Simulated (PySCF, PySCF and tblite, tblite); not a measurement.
# C₃H₆BFO₂: telling isomers apart by computed NMR, part 4 of 4

PySCF and tblite. Atoms count from 0.

### 16 Shieldings, isomer A, conformer 2: B97-2/pcSseg-1 in tetrahydrofuran

Job settings and geometry (Å):

```
{"job": {"xc": "B97-2", "basis": "pcSseg-1", "solvent": "tetrahydrofuran", "grid": 3, "kind": "nmr", "pop": false}, "charge": 0, "multiplicity": 1}
C     -2.195574     0.110348    -0.023608
C     -0.725511     0.357032    -0.006005
F     -0.460456     1.678338    -0.059047
C      0.277256    -0.509341     0.051127
B      1.805380    -0.127358     0.061783
O      2.233243     1.160713     0.026666
O      2.757986    -1.106665     0.107689
H     -2.407604    -0.955941     0.016555
H     -2.661128     0.604681     0.830176
H     -2.627667     0.531653    -0.932368
H      0.009998    -1.559548     0.092192
H      1.542679     1.828051    -0.006978
H      2.447009    -2.011476     0.130851
```

Output:

```text
coarse grid: 11328 points
cycle   1  E = -392.7699794171  dE =  9.472e-01  |g| = 1.010e+00  |ddm| = 3.118e+00
cycle   2  E = -392.5817483158  dE =  1.882e-01  |g| = 1.432e+00  |ddm| = 1.663e+00
cycle   3  E = -392.9516281492  dE = -3.699e-01  |g| = 1.090e-01  |ddm| = 1.093e+00
cycle   4  E = -392.9543330703  dE = -2.705e-03  |g| = 3.676e-02  |ddm| = 1.155e-01
cycle   5  E = -392.9546194991  dE = -2.864e-04  |g| = 1.424e-02  |ddm| = 3.455e-02
cycle   6  E = -392.9546633347  dE = -4.384e-05  |g| = 3.739e-03  |ddm| = 1.210e-02
cycle   7  E = -392.9546665566  dE = -3.222e-06  |g| = 6.312e-04  |ddm| = 2.860e-03
final grid: 157680 points
cycle   8  E = -393.0160720957  dE = -5.666e-05  |g| = 8.490e-03  |ddm| = 3.224e-02
cycle   9  E = -393.0160602358  dE =  1.186e-05  |g| = 1.229e-02  |ddm| = 1.173e-02
cycle  10  E = -393.0160823363  dE = -2.210e-05  |g| = 4.413e-04  |ddm| = 7.598e-03
cycle  11  E = -393.0160823664  dE = -3.008e-08  |g| = 2.503e-04  |ddm| = 4.997e-04
cycle  12  E = -393.0160823798  dE = -1.335e-08  |g| = 7.966e-05  |ddm| = 2.160e-04
cycle  13  E = -393.0160823811  dE = -1.319e-09  |g| = 1.056e-05  |ddm| = 5.905e-05
cycle  14  E = -393.0160823811  dE = -2.524e-11  |g| = 4.869e-06  |ddm| = 1.266e-05
converged SCF energy = -393.0160823811

GIAO shielding tensors (ppm)
atom      isotropic    diamagn.    paramagn.     s11        s22        s33       span
  0 C      162.880     249.615     -86.735    145.270    154.865    188.505     43.235
  1 C        5.075     253.469    -248.394   -107.065     59.548     62.741    169.806
  2 F      262.241     479.409    -217.168    137.138    264.651    384.933    247.795
  3 C       85.834     264.844    -179.009    -10.731    115.924    152.310    163.040
  4 B       76.848     194.844    -117.996     65.527     71.003     94.014     28.487
  5 O      217.083     389.195    -172.112    108.750    263.321    279.178    170.428
  6 O      217.018     386.008    -168.990    110.714    269.884    270.456    159.742
  7 H       29.765      30.034      -0.269     25.759     28.917     34.617      8.858
  8 H       29.457      28.450       1.007     25.921     27.465     34.987      9.066
  9 H       29.461      28.516       0.945     25.924     27.469     34.989      9.065
 10 H       27.065      35.731      -8.666     24.946     25.465     30.785      5.839
 11 H       25.722      33.427      -7.705     17.490     24.705     34.970     17.480
 12 H       27.191      31.863      -4.673     21.116     24.510     35.946     14.830
```

Wall time 13 s (1 thread of Intel Xeon 6975P-C, shared host); peak memory 0.86 GiB.

Key values: HOMO -7.30 eV, LUMO -0.47 eV; dipole 5.10 D.

### 17 Single-point energy, isomer A, conformer 2: HF/def2-SVPD in tetrahydrofuran

The job, as its differences from that of step 16:

```diff
@@ -1,2 +1,2 @@
-{"job": {"xc": "B97-2", "basis": "pcSseg-1", "solvent": "tetrahydrofuran", "grid": 3, "kind": "nmr", "pop": false}, "charge": 0, "multiplicity": 1}
+{"job": {"xc": "HF", "basis": "def2-SVPD", "solvent": "tetrahydrofuran", "kind": "sp"}, "charge": 0, "multiplicity": 1}
 C     -2.195574     0.110348    -0.023608
```

Output:

```text
final grid: 111088 points
cycle   1  E = -390.6408303344  dE =  1.294e+00  |g| = 7.925e-01  |ddm| = 4.950e+00
cycle   2  E = -390.7564781972  dE = -1.156e-01  |g| = 4.245e-01  |ddm| = 1.682e+00
cycle   3  E = -390.7905398456  dE = -3.406e-02  |g| = 7.340e-02  |ddm| = 8.031e-01
cycle   4  E = -390.7924414037  dE = -1.902e-03  |g| = 1.365e-02  |ddm| = 2.011e-01
cycle   5  E = -390.7925326537  dE = -9.125e-05  |g| = 5.587e-03  |ddm| = 4.741e-02
cycle   6  E = -390.7925482624  dE = -1.561e-05  |g| = 2.016e-03  |ddm| = 2.373e-02
cycle   7  E = -390.7925524250  dE = -4.163e-06  |g| = 9.393e-04  |ddm| = 1.063e-02
cycle   8  E = -390.7925531731  dE = -7.481e-07  |g| = 2.766e-04  |ddm| = 5.210e-03
cycle   9  E = -390.7925532400  dE = -6.686e-08  |g| = 8.345e-05  |ddm| = 1.617e-03
cycle  10  E = -390.7925532446  dE = -4.594e-09  |g| = 3.587e-05  |ddm| = 3.571e-04
cycle  11  E = -390.7925532452  dE = -6.423e-10  |g| = 9.293e-06  |ddm| = 1.482e-04
converged SCF energy = -390.7925532452
```

It took 2.8 s on 1 thread of Intel Xeon 6975P-C, shared host; peak memory 0.6 GiB.

This run: HOMO -10.27 eV, LUMO 1.76 eV; dipole 5.51 D.

### 18 Boltzmann average, isomer A: properties at B97-2/pcSseg-1 in tetrahydrofuran

Job settings and geometry (Å):

```
{"job": {"study": "conf", "smiles": "C/C(F)=C/B(O)O", "search": {"seed": 8978, "n_embed": 150, "ff_keep": 22, "window": 2.5, "nmax": 6, "temps": [250, 298.15, 350], "t_ref": 298.15, "order": 0.0005}, "level": {"nmr": {"xc": "B97-2", "basis": "pcSseg-1", "solvent": "tetrahydrofuran", "grid": 3}, "sp": {"xc": "HF", "basis": "def2-SVPD", "solvent": "tetrahydrofuran"}, "alter": {"geometry": "GFN1-xTB"}, "change": "B97-2/pcSseg-1; solvent tetrahydrofuran; energies HF/def2-SVPD; grid level 3; GFN1-xTB geometries"}, "kind": "conf"}, "charge": 0, "multiplicity": 1}
C     -2.195574     0.110348    -0.023608
C     -0.725511     0.357032    -0.006005
F     -0.460456     1.678338    -0.059047
C      0.277256    -0.509341     0.051127
B      1.805380    -0.127358     0.061783
O      2.233243     1.160713     0.026666
O      2.757986    -1.106665     0.107689
H     -2.407604    -0.955941     0.016555
H     -2.661128     0.604681     0.830176
H     -2.627667     0.531653    -0.932368
H      0.009998    -1.559548     0.092192
H      1.542679     1.828051    -0.006978
H      2.447009    -2.011476     0.130851
```

Output:

```text
conformer  sym    E(xTB)   E(DFT)   G(298.15 K)  weight  dipole/D
    1     Cs      0.211    2.519    2.081   0.0290    1.475
    2     Cs      0.000    0.000    0.000   0.9710    5.515

mean shielding (ppm) by class
class atoms           250 K   298.15 K      350 K
  0 C  0            162.869    162.857    162.839
  1 C  1              5.062      5.049       5.03
  2 F  2            262.011    261.755    261.389
  3 C  3             85.874     85.918     85.982
  4 B  4             76.855     76.863     76.874
  5 O  5,6          217.087    217.127    217.185
  6 H  7,8,9         29.561     29.561     29.561
  7 H  10            27.065     27.064     27.063
  8 H  11,12         26.472     26.489     26.513
```

It took 32 s on 1 thread of Intel Xeon 6975P-C, shared host. This counts the runs that the step sums up.

Against the first level, at 298 K (shieldings, ppm; largest changes first):

| atoms | B3LYP/pcSseg-1 in methanol | B97-2/pcSseg-1 in tetrahydrofuran | change |
| --- | --- | --- | --- |
| C1 | -6.1 | 5.0 | +11.2 |
| C3 | 78.4 | 85.9 | +7.5 |
| F2 | 256.4 | 261.8 | +5.3 |
| C0 | 158.7 | 162.9 | +4.1 |
| B4 | 73.0 | 76.9 | +3.9 |
| O5, O6 | 214.7 | 217.1 | +2.4 |
| H11, H12 | 26.63 | 26.49 | -0.14 |
| H10 | 27.13 | 27.06 | -0.06 |
| H7, H8, H9 | 29.59 | 29.56 | -0.03 |

Weights: from B3LYP/pcSseg-1 in methanol energies 1: 6 %, 2: 94 %; from HF/def2-SVPD in tetrahydrofuran energies 1: 3 %, 2: 97 % (with a dispersion term where the level has one and the same thermal terms, so they don't follow from the SCF energies alone). Times: 61 s and 32 s.

### 19 Which isomer fits the signals?

Job settings and geometry (Å):

```
{"job": {"study": "set", "relation": "E/Z isomers", "members": [{"smiles": "[CH3:1]/[C:2]([F:3])=[CH:4]/[B:5]([OH:6])[OH:7]"}, {"smiles": "[CH3:1]/[C:2]([F:3])=[CH:4]\\[B:5]([OH:6])[OH:7]"}], "charge": 0, "search": {"seed": 8978, "n_embed": 150, "ff_keep": 22, "window": 2.5, "nmax": 6, "temps": [250, 298.15, 350], "t_ref": 298.15, "order": 0.0005}, "level": {"nmr": {"xc": "B3LYP", "basis": "pcSseg-1", "solvent": "methanol"}, "j": {"xc": "B3LYP", "basis": {"default": "6-31G*", "H": "pcJ-1", "F": "pcJ-1", "B": "pcJ-1"}, "nuclei": ["H", "F", "P", "Si", "B"]}}, "dp4": {"C": [2.0, 10], "H": [0.2, 10]}, "second_levels": [{"nmr": {"xc": "B97-2", "basis": "pcSseg-1", "solvent": "tetrahydrofuran", "grid": 3}, "wide": true, "sp": {"xc": "HF", "basis": "def2-SVPD", "solvent": "tetrahydrofuran"}, "alter": {"geometry": "GFN1-xTB"}, "change": "B97-2/pcSseg-1; solvent tetrahydrofuran; energies HF/def2-SVPD; grid level 3; GFN1-xTB geometries"}], "kind": "set"}, "charge": 0, "multiplicity": 1}
C      2.380112     0.039005     0.262069
C      0.917844     0.328084     0.225330
F      0.647686     1.566855     0.692795
C     -0.059882    -0.466995    -0.194586
B     -1.591909    -0.146195    -0.225866
O     -2.400948    -1.130349    -0.704977
O     -2.047389     1.050699     0.207096
H      2.582577    -0.957513    -0.114502
H      2.914525     0.772564    -0.340955
H      2.744746     0.123405     1.285445
H      0.239797    -1.440294    -0.552718
H     -3.340076    -0.944043    -0.729023
H     -2.991471     1.205262     0.172164
```

Output:

```text
isomer  G rel   conformers  SMILES
A     0.000      2   C/C(F)=C/B(O)O
B     0.651      2   C/C(F)=C\B(O)O

signals of isomer A at the second level: probabilities [0.99792, 0.00208]
```

The 2 candidates (E/Z isomers), with energies and dipoles from their ensembles above, at 298 K; shieldings at B3LYP/pcSseg-1 in methanol:

| isomer | SMILES | conformers | ΔE | ΔG | μ rms (D) |
| --- | --- | --- | --- | --- | --- |
| A | C/C(F)=C/B(O)O | 2 | 0.00 | 0.00 | 5.00 |
| B | C/C(F)=C\B(O)O | 2 | 0.61 | 0.65 | 2.62 |

Energies in kcal/mol.

The signals of isomer A, computed at a second level (B97-2/pcSseg-1 in tetrahydrofuran on GFN1-xTB geometries), stand in for a spectrum. The test takes 3 C values, 2 H values (hydrogens on carbon alone). Each candidate's shieldings are matched to them by assigned atoms (like hydrogens of one group may swap) by a straight-line fit, or by a shift alone where signals are few or close (slope 1; a small slope inflates the errors), and the errors are weighed by Student-t tails (C: width 2.0 ppm, H: width 0.2 ppm).

| candidate | C slope | C mean error | C largest | H slope | H mean error | H largest | P(C) | P(H) | P(all) |
| --- | --- | --- | --- | --- | --- | --- | --- | --- | --- |
| A | 1.00 | 2.4 | 3.6 | 1.00 | 0.02 | 0.02 | 99.7 | 62.5 | 99.8 |
| B | 1.00 | 4.8 | 7.3 | 1.00 | 0.07 | 0.07 | 0.3 | 37.5 | 0.2 |

Errors in ppm, probabilities in per cent.

### 20 What came out

What follows sums up all 4 parts.

```
                                                               quantity                                                value
                                                   conformers, isomer A  2; the first in weight is no. 2 (Cs), 94 % at 298 K
                                      root-mean-square dipole, isomer A                                               5.00 D
             averaged ¹³C shifts, isomer A (B3LYP/pcSseg-1 in methanol)                               189.0, 104.4, 24.1 ppm
              averaged ¹H shifts, isomer A (B3LYP/pcSseg-1 in methanol)                                 5.18, 4.68, 2.22 ppm
                                                   conformers, isomer B  2; the first in weight is no. 1 (Cs), 77 % at 298 K
                                      root-mean-square dipole, isomer B                                               2.62 D
             averaged ¹³C shifts, isomer B (B3LYP/pcSseg-1 in methanol)                               190.4, 100.2, 20.0 ppm
              averaged ¹H shifts, isomer B (B3LYP/pcSseg-1 in methanol)                                 4.84, 4.69, 2.49 ppm
                                                  lowest in free energy                                             isomer A
signals of A (B97-2/pcSseg-1 in tetrahydrofuran on GFN1-xTB geometries)                                    best fit A, 100 %
```

**Reading.** Conformer 2 leads for isomer A with 94 % at 298 K, and its share goes from 97 % at 250 K to 91 % at 350 K. Among conformers of isomer A over 5 %, H11, H12 differ by 0.75 ppm, while the average moves by 0.04 ppm from 250 to 350 K. Among vicinal couplings, F2–H7 differs most between the conformers listed (15.8 for no. 2, 13.2 for no. 1; average 15.6 Hz). Protons on O, N, S or Se exchange and bind to solvent, so their values hold for the lone molecule only. At 298 K conformer 1 holds 77 % of the ensemble for isomer B (81 % at 250 K, 74 % at 350 K). Among conformers of isomer B over 5 %, H11, H12 differ by 0.22 ppm, while the average moves by 0.02 ppm from 250 to 350 K. Among vicinal couplings, F2–B4 differs most between the conformers listed (29.7 for no. 1, 32.5 for no. 2; average 30.3 Hz). Between B3LYP/pcSseg-1 in methanol and B97-2/pcSseg-1 in tetrahydrofuran, C1 of isomer A changes most, by 11.2 ppm of raw shielding (the geometries differ too); the energies behind both averages, dispersion terms included where typed, rank the same conformer first. The test names the right isomer, A, with 100 %. The stand-in spectrum is computed, so it shares conformers and some errors with the candidates; a measured one would test harder.
